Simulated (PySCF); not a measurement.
# BF3OEt2: NMR shifts in solvents, part 2 of 3

PySCF 2.14.0. Atoms count from 0. The steps go on from the part before.

### 6 NMR shieldings: PBE0/pcSseg-1 in benzene

What the job is given:

```
{"job": {"kind": "nmr", "xc": "PBE0", "basis": "pcSseg-1", "solvent": "benzene", "pop": false}, "charge": 0, "multiplicity": 1}
C      2.038776    -0.715004    -1.083754
C      1.106146    -0.578762     0.091555
O      0.067664     0.373743    -0.194041
C     -1.192443    -0.128763    -0.667230
C     -2.090129    -0.580121     0.458257
B      0.124145     1.792987     0.654735
F     -0.030094     1.410564     1.952897
F     -0.918756     2.490531     0.137666
F      1.361268     2.263133     0.356013
H      2.843301    -1.425371    -0.842181
H      1.515791    -1.085113    -1.978485
H      2.488837     0.260150    -1.315587
H      0.627896    -1.531747     0.366058
H      1.622668    -0.198756     0.982050
H     -1.637520     0.701321    -1.228906
H     -0.963166    -0.940938    -1.373999
H     -2.323651     0.259916     1.125718
H     -3.031440    -0.968540     0.041798
H     -1.628894    -1.380712     1.055604
```

With the program's defaults for keys left out, this is: GIAO PBE0/pcSseg-1 NMR shielding, non-relativistic, IEF-PCM benzene.

The program printed:

```text
coarse grid: 15976 points
cycle   1  E = -557.4124205015  dE =  8.680e-01  |g| = 8.544e-01  |ddm| = 3.544e+00
cycle   2  E = -557.3600003533  dE =  5.242e-02  |g| = 1.083e+00  |ddm| = 9.678e-01
cycle   3  E = -557.5302661615  dE = -1.703e-01  |g| = 4.376e-02  |ddm| = 5.142e-01
cycle   4  E = -557.5305233489  dE = -2.572e-04  |g| = 2.558e-02  |ddm| = 4.342e-02
cycle   5  E = -557.5306607666  dE = -1.374e-04  |g| = 4.881e-03  |ddm| = 1.822e-02
cycle   6  E = -557.5306642125  dE = -3.446e-06  |g| = 2.223e-03  |ddm| = 3.892e-03
final grid: 155784 points
cycle   7  E = -557.6059618268  dE = -7.724e-05  |g| = 1.069e-02  |ddm| = 2.765e-02
cycle   8  E = -557.6059457234  dE =  1.610e-05  |g| = 1.449e-02  |ddm| = 1.316e-02
cycle   9  E = -557.6059831900  dE = -3.747e-05  |g| = 1.488e-03  |ddm| = 7.656e-03
cycle  10  E = -557.6059836283  dE = -4.384e-07  |g| = 2.569e-04  |ddm| = 1.234e-03
cycle  11  E = -557.6059836430  dE = -1.471e-08  |g| = 5.555e-05  |ddm| = 2.128e-04
cycle  12  E = -557.6059836436  dE = -5.934e-10  |g| = 1.018e-05  |ddm| = 4.923e-05
converged SCF energy = -557.6059836436

GIAO shielding tensors (ppm)
atom      isotropic    diamagn.    paramagn.     s11        s22        s33       span
  0 C      169.852     247.755     -77.903    151.519    172.780    185.256     33.737
  1 C      117.647     248.685    -131.039     83.906     98.541    170.493     86.588
  2 O      261.621     409.091    -147.470    214.532    255.313    315.020    100.488
  3 C      116.568     247.369    -130.802     81.158     98.540    170.005     88.847
  4 C      171.935     249.798     -77.862    154.845    176.833    184.129     29.284
  5 B      101.032     192.705     -91.673     90.025    105.343    107.727     17.702
  6 F      336.868     472.248    -135.380    282.407    342.706    385.492    103.085
  7 F      341.253     470.926    -129.672    305.455    338.456    379.848     74.393
  8 F      337.881     470.659    -132.778    278.900    342.811    391.931    113.031
  9 H       30.284      27.772       2.512     26.039     26.713     38.100     12.061
 10 H       29.846      30.127      -0.281     25.355     28.945     35.238      9.883
 11 H       29.668      29.649       0.019     24.722     29.435     34.847     10.124
 12 H       27.771      33.066      -5.295     22.413     28.783     32.116      9.703
 13 H       27.113      32.383      -5.270     22.294     28.004     31.041      8.746
 14 H       26.916      31.333      -4.418     22.788     26.249     31.709      8.921
 15 H       27.720      32.231      -4.511     21.973     28.481     32.707     10.734
 16 H       29.544      30.319      -0.774     24.563     30.012     34.057      9.494
 17 H       30.424      28.061       2.363     26.095     26.755     38.422     12.327
 18 H       29.851      31.205      -1.354     25.653     29.111     34.790      9.137
```

It took 27 s on 1 thread, shared host.

This run: δ C1 67.8, C0 14.0, O2 77.2, B5 0.0, H12 3.88, H9 1.32 ppm (means over like atoms).

### 7 Shielding tensors: PBE0/pcSseg-1 in methanol

Settings changed since step 6:

```diff
@@ -1,2 +1,2 @@
-{"job": {"kind": "nmr", "xc": "PBE0", "basis": "pcSseg-1", "solvent": "benzene", "pop": false}, "charge": 0, "multiplicity": 1}
+{"job": {"kind": "nmr", "xc": "PBE0", "basis": "pcSseg-1", "solvent": "methanol", "pop": false}, "charge": 0, "multiplicity": 1}
 C      2.038776    -0.715004    -1.083754
```

Method: GIAO PBE0/pcSseg-1 NMR shielding, non-relativistic, IEF-PCM methanol.

The program printed:

```text
coarse grid: 15976 points
cycle   1  E = -557.4219318971  dE =  8.587e-01  |g| = 8.505e-01  |ddm| = 3.544e+00
cycle   2  E = -557.3712058456  dE =  5.073e-02  |g| = 1.072e+00  |ddm| = 9.290e-01
cycle   3  E = -557.5374958295  dE = -1.663e-01  |g| = 4.229e-02  |ddm| = 4.989e-01
cycle   4  E = -557.5377330107  dE = -2.372e-04  |g| = 2.463e-02  |ddm| = 4.028e-02
cycle   5  E = -557.5378605930  dE = -1.276e-04  |g| = 4.415e-03  |ddm| = 1.708e-02
cycle   6  E = -557.5378634005  dE = -2.807e-06  |g| = 2.087e-03  |ddm| = 3.445e-03
final grid: 155784 points
cycle   7  E = -557.6131154514  dE = -7.708e-05  |g| = 1.086e-02  |ddm| = 2.761e-02
cycle   8  E = -557.6130989272  dE =  1.652e-05  |g| = 1.472e-02  |ddm| = 1.326e-02
cycle   9  E = -557.6131374692  dE = -3.854e-05  |g| = 1.484e-03  |ddm| = 7.698e-03
cycle  10  E = -557.6131379061  dE = -4.369e-07  |g| = 2.481e-04  |ddm| = 1.194e-03
cycle  11  E = -557.6131379200  dE = -1.384e-08  |g| = 5.254e-05  |ddm| = 2.017e-04
cycle  12  E = -557.6131379205  dE = -5.214e-10  |g| = 9.211e-06  |ddm| = 4.433e-05
converged SCF energy = -557.6131379205

GIAO shielding tensors (ppm)
atom      isotropic    diamagn.    paramagn.     s11        s22        s33       span
  0 C      169.904     247.859     -77.955    151.431    172.700    185.581     34.151
  1 C      117.396     248.793    -131.396     83.047     98.131    171.011     87.965
  2 O      261.708     409.404    -147.696    215.197    254.103    315.825    100.629
  3 C      116.371     247.327    -130.957     80.387     98.088    170.637     90.250
  4 C      172.029     250.051     -78.022    154.862    176.656    184.569     29.706
  5 B      101.351     192.824     -91.473     90.579    105.653    107.819     17.240
  6 F      338.482     472.391    -133.909    286.224    342.666    386.556    100.331
  7 F      342.215     471.041    -128.826    308.058    338.050    380.536     72.477
  8 F      339.406     470.837    -131.430    282.496    342.688    393.035    110.539
  9 H       30.161      27.660       2.501     25.899     26.548     38.037     12.138
 10 H       29.674      29.980      -0.307     25.161     28.742     35.118      9.958
 11 H       29.875      29.867       0.008     24.957     29.684     34.986     10.029
 12 H       27.489      32.718      -5.229     22.132     28.466     31.870      9.738
 13 H       27.196      32.489      -5.294     22.335     28.028     31.223      8.888
 14 H       26.963      31.381      -4.418     22.803     26.270     31.816      9.013
 15 H       27.426      31.842      -4.416     21.692     28.117     32.469     10.777
 16 H       29.812      30.615      -0.804     24.897     30.325     34.213      9.315
 17 H       30.273      27.954       2.320     25.911     26.562     38.346     12.435
 18 H       29.712      31.126      -1.414     25.502     28.931     34.701      9.199
```

It took 28 s on 1 thread, shared host.

Key values: δ C1 68.6, C0 14.5, O2 81.3, B5 0.0, H12 3.97, H9 1.32 ppm (means over like atoms).

### 8 Shielding tensors: PBE0/pcSseg-1 in cyclohexane

Settings changed since step 7:

```diff
@@ -1,2 +1,2 @@
-{"job": {"kind": "nmr", "xc": "PBE0", "basis": "pcSseg-1", "solvent": "methanol", "pop": false}, "charge": 0, "multiplicity": 1}
+{"job": {"kind": "nmr", "xc": "PBE0", "basis": "pcSseg-1", "solvent": "cyclohexane", "pop": false}, "charge": 0, "multiplicity": 1}
 C      2.038776    -0.715004    -1.083754
```

With the program's defaults for keys left out, this is: GIAO PBE0/pcSseg-1 NMR shielding, non-relativistic, IEF-PCM cyclohexane.

The program printed:

```text
coarse grid: 15976 points
cycle   1  E = -557.4113135234  dE =  8.690e-01  |g| = 8.550e-01  |ddm| = 3.544e+00
cycle   2  E = -557.3586932483  dE =  5.262e-02  |g| = 1.084e+00  |ddm| = 9.732e-01
cycle   3  E = -557.5294787744  dE = -1.708e-01  |g| = 4.396e-02  |ddm| = 5.163e-01
cycle   4  E = -557.5297390118  dE = -2.602e-04  |g| = 2.570e-02  |ddm| = 4.389e-02
cycle   5  E = -557.5298776771  dE = -1.387e-04  |g| = 4.930e-03  |ddm| = 1.836e-02
cycle   6  E = -557.5298811976  dE = -3.521e-06  |g| = 2.237e-03  |ddm| = 3.946e-03
final grid: 155784 points
cycle   7  E = -557.6051834516  dE = -7.724e-05  |g| = 1.067e-02  |ddm| = 2.765e-02
cycle   8  E = -557.6051673908  dE =  1.606e-05  |g| = 1.447e-02  |ddm| = 1.315e-02
cycle   9  E = -557.6052047566  dE = -3.737e-05  |g| = 1.489e-03  |ddm| = 7.653e-03
cycle  10  E = -557.6052051954  dE = -4.388e-07  |g| = 2.577e-04  |ddm| = 1.239e-03
cycle  11  E = -557.6052052102  dE = -1.480e-08  |g| = 5.591e-05  |ddm| = 2.143e-04
cycle  12  E = -557.6052052108  dE = -6.012e-10  |g| = 1.031e-05  |ddm| = 4.996e-05
converged SCF energy = -557.6052052108

GIAO shielding tensors (ppm)
atom      isotropic    diamagn.    paramagn.     s11        s22        s33       span
  0 C      169.844     247.748     -77.905    151.526    172.778    185.226     33.700
  1 C      117.679     248.672    -130.993     84.004     98.587    170.445     86.442
  2 O      261.599     409.055    -147.456    214.457    255.414    314.927    100.470
  3 C      116.593     247.371    -130.778     81.247     98.588    169.946     88.699
  4 C      171.924     249.772     -77.848    154.844    176.842    184.085     29.241
  5 B      100.995     192.695     -91.699     89.965    105.306    107.715     17.750
  6 F      336.679     472.232    -135.553    281.974    342.702    385.360    103.386
  7 F      341.135     470.912    -129.777    305.160    338.488    379.758     74.598
  8 F      337.707     470.640    -132.932    278.489    342.826    391.807    113.318
  9 H       30.297      27.785       2.512     26.054     26.731     38.107     12.053
 10 H       29.861      30.141      -0.280     25.372     28.964     35.248      9.876
 11 H       29.651      29.632       0.019     24.704     29.414     34.835     10.131
 12 H       27.797      33.097      -5.299     22.440     28.813     32.139      9.699
 13 H       27.106      32.374      -5.268     22.291     28.003     31.023      8.732
 14 H       26.912      31.330      -4.418     22.788     26.249     31.699      8.911
 15 H       27.748      32.267      -4.519     21.999     28.515     32.729     10.729
 16 H       29.520      30.293      -0.773     24.533     29.984     34.043      9.510
 17 H       30.440      28.073       2.367     26.114     26.776     38.429     12.316
 18 H       29.864      31.212      -1.348     25.666     29.128     34.797      9.131
```

Wall time 27 s (1 thread, shared host).

Key values: δ C1 67.7, C0 13.9, O2 76.7, B5 0.0, H12 3.87, H9 1.32 ppm (means over like atoms).

### 9 Shielding tensors: PBE0/pcSseg-1 in tetrahydrofuran

Settings changed since step 8:

```diff
@@ -1,2 +1,2 @@
-{"job": {"kind": "nmr", "xc": "PBE0", "basis": "pcSseg-1", "solvent": "cyclohexane", "pop": false}, "charge": 0, "multiplicity": 1}
+{"job": {"kind": "nmr", "xc": "PBE0", "basis": "pcSseg-1", "solvent": "tetrahydrofuran", "pop": false}, "charge": 0, "multiplicity": 1}
 C      2.038776    -0.715004    -1.083754
```

Level: GIAO PBE0/pcSseg-1 NMR shielding, non-relativistic, IEF-PCM tetrahydrofuran.

The program printed:

```text
coarse grid: 15976 points
cycle   1  E = -557.4192597076  dE =  8.613e-01  |g| = 8.515e-01  |ddm| = 3.544e+00
cycle   2  E = -557.3680393610  dE =  5.122e-02  |g| = 1.075e+00  |ddm| = 9.383e-01
cycle   3  E = -557.5353674696  dE = -1.673e-01  |g| = 4.264e-02  |ddm| = 5.027e-01
cycle   4  E = -557.5356090381  dE = -2.416e-04  |g| = 2.489e-02  |ddm| = 4.099e-02
cycle   5  E = -557.5357391962  dE = -1.302e-04  |g| = 4.549e-03  |ddm| = 1.738e-02
cycle   6  E = -557.5357421715  dE = -2.975e-06  |g| = 2.130e-03  |ddm| = 3.565e-03
final grid: 155784 points
cycle   7  E = -557.6110082490  dE = -7.715e-05  |g| = 1.081e-02  |ddm| = 2.762e-02
cycle   8  E = -557.6109918600  dE =  1.639e-05  |g| = 1.465e-02  |ddm| = 1.322e-02
cycle   9  E = -557.6110300491  dE = -3.819e-05  |g| = 1.485e-03  |ddm| = 7.682e-03
cycle  10  E = -557.6110304861  dE = -4.369e-07  |g| = 2.508e-04  |ddm| = 1.205e-03
cycle  11  E = -557.6110305002  dE = -1.411e-08  |g| = 5.332e-05  |ddm| = 2.042e-04
cycle  12  E = -557.6110305007  dE = -5.400e-10  |g| = 9.431e-06  |ddm| = 4.533e-05
converged SCF energy = -557.6110305007

GIAO shielding tensors (ppm)
atom      isotropic    diamagn.    paramagn.     s11        s22        s33       span
  0 C      169.894     247.821     -77.927    151.463    172.745    185.475     34.012
  1 C      117.461     248.764    -131.302     83.291     98.250    170.843     87.552
  2 O      261.706     409.317    -147.612    215.004    254.515    315.598    100.594
  3 C      116.420     247.344    -130.924     80.603     98.222    170.433     89.830
  4 C      172.005     249.974     -77.968    154.856    176.729    184.431     29.575
  5 B      101.259     192.785     -91.525     90.417    105.567    107.795     17.379
  6 F      338.031     472.349    -134.318    285.130    342.693    386.270    101.139
  7 F      341.955     471.008    -129.053    307.313    338.192    380.359     73.046
  8 F      338.968     470.784    -131.816    281.470    342.719    392.713    111.243
  9 H       30.198      27.691       2.506     25.940     26.597     38.056     12.116
 10 H       29.731      30.028      -0.296     25.225     28.809     35.159      9.934
 11 H       29.804      29.790       0.014     24.875     29.598     34.938     10.064
 12 H       27.581      32.833      -5.253     22.223     28.569     31.950      9.727
 13 H       27.168      32.453      -5.286     22.320     28.018     31.165      8.845
 14 H       26.946      31.363      -4.418     22.796     26.261     31.781      8.985
 15 H       27.522      31.970      -4.448     21.783     28.235     32.547     10.764
 16 H       29.723      30.515      -0.792     24.787     30.220     34.161      9.375
 17 H       30.318      27.985       2.333     25.967     26.619     38.369     12.402
 18 H       29.758      31.153      -1.395     25.553     28.990     34.732      9.179
```

Wall time 25 s (1 thread, shared host).

In short: δ C1 68.3, C0 14.3, O2 80.1, B5 0.0, H12 3.94, H9 1.32 ppm (means over like atoms).

(Part 2 of 3 ends here.)
